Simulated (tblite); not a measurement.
# C6H13AlN2Si: the cost of one run

Programs: tblite 0.8.0 and PySCF 2.14.0, with density-fitted response routines of our own. Each step states its level of theory. These are calculated values for one molecule in the gas phase, unless marked as measured. Atoms are numbered from 0 throughout.

**1. Starting geometry**

23 atoms, charge 0, multiplicity 1; geometry from: force field or distance geometry start.

Bonds of the start (Å): Si0–C1 1.83, C1–N2 1.16, N2–Al3 1.88, Al3–C4 1.97, C4–N5 1.28, N5–C6 1.42, C6–C7 1.53, C7–C8 1.49, C8–C9 1.51, C9–C7 1.53, Si0–H10 1.47, Si0–H11 1.45, Si0–H12 1.48, Al3–H13 1.61, Al3–H14 1.57, C4–H15 1.07, C6–H16 1.12, C6–H17 1.10, C7–H18 1.11, C8–H19 1.10, C8–H20 1.12, C9–H21 1.10, C9–H22 1.10.

**2. Optimising the geometry with GFN2-xTB**

The job: settings as JSON, then the geometry in Å.

```
{"job": {"kind": "relax", "xc": "GFN2-xTB", "basis": "xTB"}, "charge": 0, "multiplicity": 1}
Si     6.182700     0.639200    -0.162100
C      4.509000    -0.082100    -0.026900
N      3.462300    -0.572200     0.092500
Al     1.765900    -1.358300     0.234700
C      0.385400    -0.004000    -0.125500
N     -0.824000    -0.413600    -0.190900
C     -1.967600     0.388600    -0.447700
C     -3.085900     0.107100     0.551200
C     -4.351400     0.873800     0.387700
C     -4.304500    -0.561500    -0.087000
H      6.592800     0.768100    -1.565600
H      6.218500     1.885200     0.582400
H      7.164700    -0.262400     0.486800
H      1.501000    -1.867000     1.743700
H      1.714300    -2.556800    -0.776700
H      0.597300     1.034100    -0.275000
H     -2.381700     0.218800    -1.474500
H     -1.730600     1.463000    -0.421900
H     -2.814400    -0.347400     1.527500
H     -4.445400     1.602400    -0.425000
H     -5.004200     1.109600     1.264600
H     -4.298600    -0.791800    -1.158900
H     -4.890500    -1.245800     0.549500
```

The run is started by

```bash
> OMP_NUM_THREADS=1 python probes_run.py task.json out
```

One launch serves the whole session: the jobs run in the order shown.

Q: Estimate the wall time and peak memory of this first job on 1 thread of Arm Neoverse N1, shared host.

About 3.7 s, with a peak of 0.18 GiB.
